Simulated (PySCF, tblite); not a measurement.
# C5H4F3OP: geometry, infrared bands and NMR shifts

Wanted: the infrared bands and NMR shifts of C5H4F3OP (`Cc1occ(C(F)(F)F)p1`), by calculation.

Programs: tblite 0.8.0 and PySCF 2.14.0, with density-fitted response routines of our own. Each step states its level of theory. These are calculated values for one molecule in the gas phase, unless marked as measured. Atoms count from 0, in the outputs and in this text.

## 1. The molecule as given

14 atoms, charge 0, multiplicity 1; geometry from: force field or distance geometry start.

Bonds of the start (Å): C0–C1 1.49, C1–O2 1.26, O2–C3 1.28, C3–C4 1.36, C4–C5 1.49, C5–F6 1.39, C5–F7 1.40, C5–F8 1.37, C4–P9 1.93, P9–C1 1.80, C0–H10 1.13, C0–H11 1.12, C0–H12 1.10, C3–H13 1.12.

## 2. Relaxing the molecule with GFN2-xTB

The job: settings as JSON, then the geometry in Å.

```
{"job": {"kind": "relax", "xc": "GFN2-xTB", "basis": "xTB"}, "charge": 0, "multiplicity": 1}
C      2.869800     0.124500     0.043700
C      1.387600     0.019600     0.012400
O      0.707100    -1.029700     0.161800
C     -0.573100    -1.018400     0.116100
C     -1.208000     0.168300    -0.062500
C     -2.681900     0.390900    -0.144500
F     -3.026300     1.592000     0.469500
F     -3.319800    -0.586300     0.622800
F     -3.113000     0.361800    -1.442100
P      0.268300     1.408300    -0.210300
H      3.238500     0.747000    -0.818300
H      3.235700     0.629400     0.971200
H      3.380000    -0.848700     0.013400
H     -1.165700    -1.959100     0.244600
```

Started as:

```sh
> OMP_NUM_THREADS=1 python probes_run.py task.json out
```

One launch serves the whole session: the jobs run in the order shown.

What it wrote:

```text
step      E/eV     max force
  0    -911.21463    5.059
  1    -911.89579    1.242
  2    -912.02800    1.010
  3    -912.11859    0.638
  4    -912.14484    0.475
  5    -912.17404    0.415
  6    -912.19863    0.398
  7    -912.22505    0.416
  8    -912.23984    0.328
  9    -912.24870    0.233
 10    -912.25297    0.198
 11    -912.25521    0.150
 12    -912.25662    0.111
 13    -912.25796    0.111
 14    -912.25923    0.103
 15    -912.26023    0.088
 16    -912.26111    0.081
 17    -912.26218    0.094
 18    -912.26340    0.096
 19    -912.26436    0.067
 20    -912.26491    0.046
 21    -912.26527    0.044
 22    -912.26562    0.051
 23    -912.26592    0.041
 24    -912.26612    0.036
 25    -912.26627    0.039
 26    -912.26645    0.040
 27    -912.26665    0.044
 28    -912.26686    0.045
 29    -912.26705    0.036
 30    -912.26723    0.030
 31    -912.26738    0.026
 32    -912.26746    0.018
 33    -912.26749    0.014
 34    -912.26751    0.013
 35    -912.26753    0.013
 36    -912.26755    0.011
 37    -912.26756    0.007
```

Step by step: (not every step is listed)

```tsv
step	energy from step 0 (eV)	largest force (eV/Å)
0	0.0000	5.0588
1	-0.6812	1.2419
2	-0.8134	1.0103
3	-0.9040	0.6381
4	-0.9302	0.4747
5	-0.9594	0.4146
6	-0.9840	0.3983
7	-1.0104	0.4157
8	-1.0252	0.3275
10	-1.0383	0.1978
12	-1.0420	0.1110
14	-1.0446	0.1028
16	-1.0465	0.0812
18	-1.0488	0.0963
20	-1.0503	0.0460
22	-1.0510	0.0507
24	-1.0515	0.0362
26	-1.0518	0.0398
28	-1.0522	0.0449
30	-1.0526	0.0304
32	-1.0528	0.0177
33	-1.0529	0.0136
34	-1.0529	0.0135
35	-1.0529	0.0135
36	-1.0529	0.0112
37	-1.0529	0.0073
```

Distances of close pairs at the start and the end, largest changes first:

```tsv
bond	before (Å)	after (Å)	change (Å)
C4–P9	1.934	1.776	-0.157
C1–O2	1.260	1.343	+0.084
C1–P9	1.797	1.723	-0.074
C5–F7	1.397	1.345	-0.052
C5–F6	1.392	1.341	-0.051
C3–H13	1.119	1.075	-0.044
O2–C3	1.281	1.324	+0.043
C0–H10	1.125	1.088	-0.038
```

The next job starts from the end point, and lists it.

## 3. Harmonic vibrations with GFN2-xTB

The job: settings as JSON, then the geometry in Å.

```
{"job": {"kind": "ir", "xc": "GFN2-xTB", "basis": "xTB"}, "charge": 0, "multiplicity": 1}
C      2.781516     0.171248     0.032546
C      1.293371     0.092732     0.004936
O      0.760317    -1.128918     0.171092
C     -0.563485    -1.106778     0.145163
C     -1.102333     0.130203    -0.035700
C     -2.554852     0.410688    -0.113192
F     -2.864818     1.611299     0.398533
F     -3.295025    -0.495976     0.548519
F     -3.015663     0.412695    -1.379541
P      0.157125     1.372634    -0.194941
H      3.147637     0.769870    -0.798443
H      3.125473     0.635768     0.956530
H      3.200899    -0.829970    -0.030102
H     -1.070838    -2.045967     0.272434
```

What it wrote:

```text
mode    cm-1     km/mol
  1     -80.1      0.36
  2       6.6      0.21
  3      92.2      0.12
  4     121.2      0.91
  5     207.9      1.32
  6     288.1      0.62
  7     301.1      9.13
  8     364.3      6.35
  9     370.2      4.92
 10     447.1      2.35
 11     501.4      1.63
 12     530.7      0.43
 13     572.3     19.21
 14     592.6      8.47
 15     684.9     10.28
 16     741.3     12.88
 17     758.6      5.01
 18     775.2      9.47
 19     949.8     25.74
 20     991.2    138.26
 21    1023.4      3.95
 22    1028.2    314.70
 23    1058.7    237.47
 24    1137.8     41.59
 25    1199.6     58.12
 26    1260.9    165.45
 27    1268.7     56.45
 28    1295.5     10.38
 29    1395.3     14.81
 30    1451.8     12.22
 31    1463.2      5.48
 32    1531.1     69.21
 33    3000.7      7.00
 34    3034.0      3.75
 35    3047.3      7.65
 36    3138.9      0.17
```

The strongest bands and the atoms that carry them (share of the mass-weighted mode):

```tsv
cm⁻¹	km/mol	atoms
991	138.3	C4 33 %, C5 27 %, F7 14 %, F8 11 %
1028	314.7	C5 70 %, F8 13 %
1059	237.5	C5 72 %, F6 19 %
1138	41.6	H13 60 %, C1 10 %
1200	58.1	C3 24 %, O2 20 %, C4 19 %, C5 14 %
1261	165.4	C4 25 %, C5 25 %, C1 21 %, O2 12 %
1269	56.5	C1 30 %, C3 20 %, H13 14 %, O2 14 %
1531	69.2	C4 52 %, C3 42 %
```

## 4. NMR shieldings: PBE0/pcSseg-1

Same as in step 3 but for these lines:

```diff
@@ -1,2 +1,2 @@
-{"job": {"kind": "ir", "xc": "GFN2-xTB", "basis": "xTB"}, "charge": 0, "multiplicity": 1}
+{"job": {"kind": "nmr", "xc": "PBE0", "basis": "pcSseg-1"}, "charge": 0, "multiplicity": 1}
 C      2.781516     0.171248     0.032546
```

Level: GIAO PBE0/pcSseg-1 NMR shielding, non-relativistic, gas phase.

What it wrote:

```text
coarse grid: 13880 points
cycle   1  E = -908.0190072674  dE =  1.921e+00  |g| = 9.323e-01  |ddm| = 3.797e+00
cycle   2  E = -907.8861799233  dE =  1.328e-01  |g| = 1.353e+00  |ddm| = 1.181e+00
cycle   3  E = -908.1652605512  dE = -2.791e-01  |g| = 1.152e-01  |ddm| = 7.256e-01
cycle   4  E = -908.1665737971  dE = -1.313e-03  |g| = 8.543e-02  |ddm| = 1.619e-01
cycle   5  E = -908.1682308372  dE = -1.657e-03  |g| = 2.134e-02  |ddm| = 9.031e-02
cycle   6  E = -908.1683351515  dE = -1.043e-04  |g| = 5.951e-03  |ddm| = 2.765e-02
cycle   7  E = -908.1683439058  dE = -8.754e-06  |g| = 2.084e-03  |ddm| = 7.932e-03
final grid: 135480 points
cycle   8  E = -908.2559537767  dE = -3.533e-05  |g| = 1.300e-02  |ddm| = 3.205e-02
cycle   9  E = -908.2558971425  dE =  5.663e-05  |g| = 2.102e-02  |ddm| = 2.482e-02
cycle  10  E = -908.2559887284  dE = -9.159e-05  |g| = 1.502e-03  |ddm| = 1.611e-02
cycle  11  E = -908.2559892307  dE = -5.023e-07  |g| = 4.871e-04  |ddm| = 1.673e-03
cycle  12  E = -908.2559892787  dE = -4.797e-08  |g| = 2.029e-04  |ddm| = 5.560e-04
cycle  13  E = -908.2559892871  dE = -8.400e-09  |g| = 7.735e-05  |ddm| = 2.387e-04
cycle  14  E = -908.2559892887  dE = -1.574e-09  |g| = 1.725e-05  |ddm| = 1.079e-04
cycle  15  E = -908.2559892887  dE = -6.639e-11  |g| = 3.787e-06  |ddm| = 1.476e-05
converged SCF energy = -908.2559892887

GIAO shielding tensors (ppm)
atom      isotropic    diamagn.    paramagn.     s11        s22        s33       span
  0 C      165.532     245.709     -80.177    146.463    158.038    192.096     45.633
  1 C      -21.516     265.572    -287.088   -178.005     27.384     86.073    264.078
  2 O      -25.797     399.414    -425.210   -217.631    -65.334    205.574    423.205
  3 C       35.173     252.960    -217.787    -46.792     46.252    106.061    152.853
  4 C       41.675     272.781    -231.106    -42.575     40.131    127.469    170.044
  5 C       53.517     238.526    -185.009     49.516     52.598     58.436      8.920
  6 F      240.683     471.978    -231.295    171.841    215.115    335.093    163.252
  7 F      252.648     472.851    -220.203    177.255    229.514    351.175    173.920
  8 F      227.995     471.674    -243.679    143.010    218.929    322.046    179.036
  9 P      199.398     969.728    -770.330    -44.807    172.728    470.274    515.080
 10 H       28.526      27.573       0.953     23.593     27.851     34.135     10.542
 11 H       28.608      27.278       1.330     24.093     26.832     34.900     10.808
 12 H       28.993      27.824       1.169     24.084     28.122     34.774     10.689
 13 H       23.444      31.494      -8.050     19.721     23.320     27.292      7.571
```

Run time: 31 s. Hardware: 1 thread of Arm Neoverse V2, shared host; peak memory 0.85 GiB.

Shifts follow as δ = σ(reference) − σ, with reference shieldings (ppm) from runs at the same level and on the same kind of geometry: 1H TMS 31.72, 13C TMS 186.9, 19F CFCl3 170.9, 17O H2O 336.1, 31P H3PO4 318.4. The references are single molecules in the gas phase, so shifts against H2O, NH3 or PH3 are not on the usual liquid scales. Atoms listed in one row are averaged.

```tsv
atoms	environment	σ (ppm)	δ (ppm)	δ scaled to CDCl3
C1	substituted aromatic carbon next to the ring oxygen	-21.5	208.4	201.5
C3	aromatic CH next to the ring oxygen	35.2	151.8	146.2
C4	substituted aromatic carbon	41.7	145.3	139.8
C5	CF3 carbon	53.5	133.4	128.3
C0	methyl carbon on an aromatic ring	165.5	21.4	19.0
H13	hydrogen on an aromatic CH next to the ring oxygen	23.44	8.27	7.90
H10, H11, H12	hydrogen on a methyl carbon on an aromatic ring	28.71	3.01	2.94
O2	aromatic ring oxygen	-25.8	361.9	–
F6, F7, F8	fluorine of a CF3 group	240.4	-69.5	–
P9	phosphorus bonded to 2 C, in a 5-membered ring	199.4	119.0	–
```

The scaled column applies a straight-line fit of computed shieldings to shifts measured in CDCl3, and one for carbons that bear F (root-mean-square error 0.16 ppm for H, 1.9 ppm for C).

The run also stored atomic charges by several schemes (e):

```tsv
atoms	Mulliken	IAO	Hirshfeld	ESP fit
C0	-0.17	-0.44	-0.12	-0.49
C1	-0.24	-0.03	0.03	0.28
O2	-0.33	-0.20	-0.04	-0.13
C3	0.32	0.05	0.02	-0.10
C4	-0.75	-0.33	-0.13	-0.17
C5	0.95	0.81	0.25	0.63
F6, F7, F8	-0.27	-0.28	-0.10	-0.20
P9	0.47	0.29	0.05	-0.11
```

Mayer bond orders: C0–C1 1.04, C1–O2 1.05, O2–C3 1.09, C3–C4 1.56, C4–C5 1.00, C5–F6 0.99, C5–F7 1.00, C5–F8 1.00, C4–P9 1.09, P9–C1 1.51.

Ring of atoms C1, O2, C3, C4, P9: NICS(0) -11.2, NICS(1) -10.5, NICS(1)zz -23.9 ppm.

## 5. Summary of results

```
                                 quantity                                 value
strongest single infrared mode (GFN2-xTB)                 1028 cm⁻¹, 315 km/mol
             zero-point energy (GFN2-xTB)                         52.4 kcal/mol
   13C shifts against TMS (PBE0/pcSseg-1)  208.4, 151.8, 145.3, 133.4, 21.4 ppm
    1H shifts against TMS (PBE0/pcSseg-1)                        8.27, 3.01 ppm
   17O shifts against H2O (PBE0/pcSseg-1)                             361.9 ppm
 19F shifts against CFCl3 (PBE0/pcSseg-1)                             -69.5 ppm
 31P shifts against H3PO4 (PBE0/pcSseg-1)                             119.0 ppm
```

**Reading.** The optimisation took 37 steps and gained 1.053 eV; among the bonded pairs, C4–P9 changed most, from 1.934 to 1.776 Å. The lowest mode is imaginary (80i cm⁻¹), so the xTB geometry is not a minimum. The strongest single mode, at 1028 cm⁻¹, moves mainly C5. GFN2-xTB is a fitted tight-binding method: band positions and strengths are rough. Its intensities can rank the bands wrongly. At PBE0/pcSseg-1: Shielding is most anisotropic at P9 (span 515 ppm, paramagnetic term -770 ppm). NICS(1)zz of -24 ppm above the planar ring from C1 marks a diatropic (aromatic) ring current.
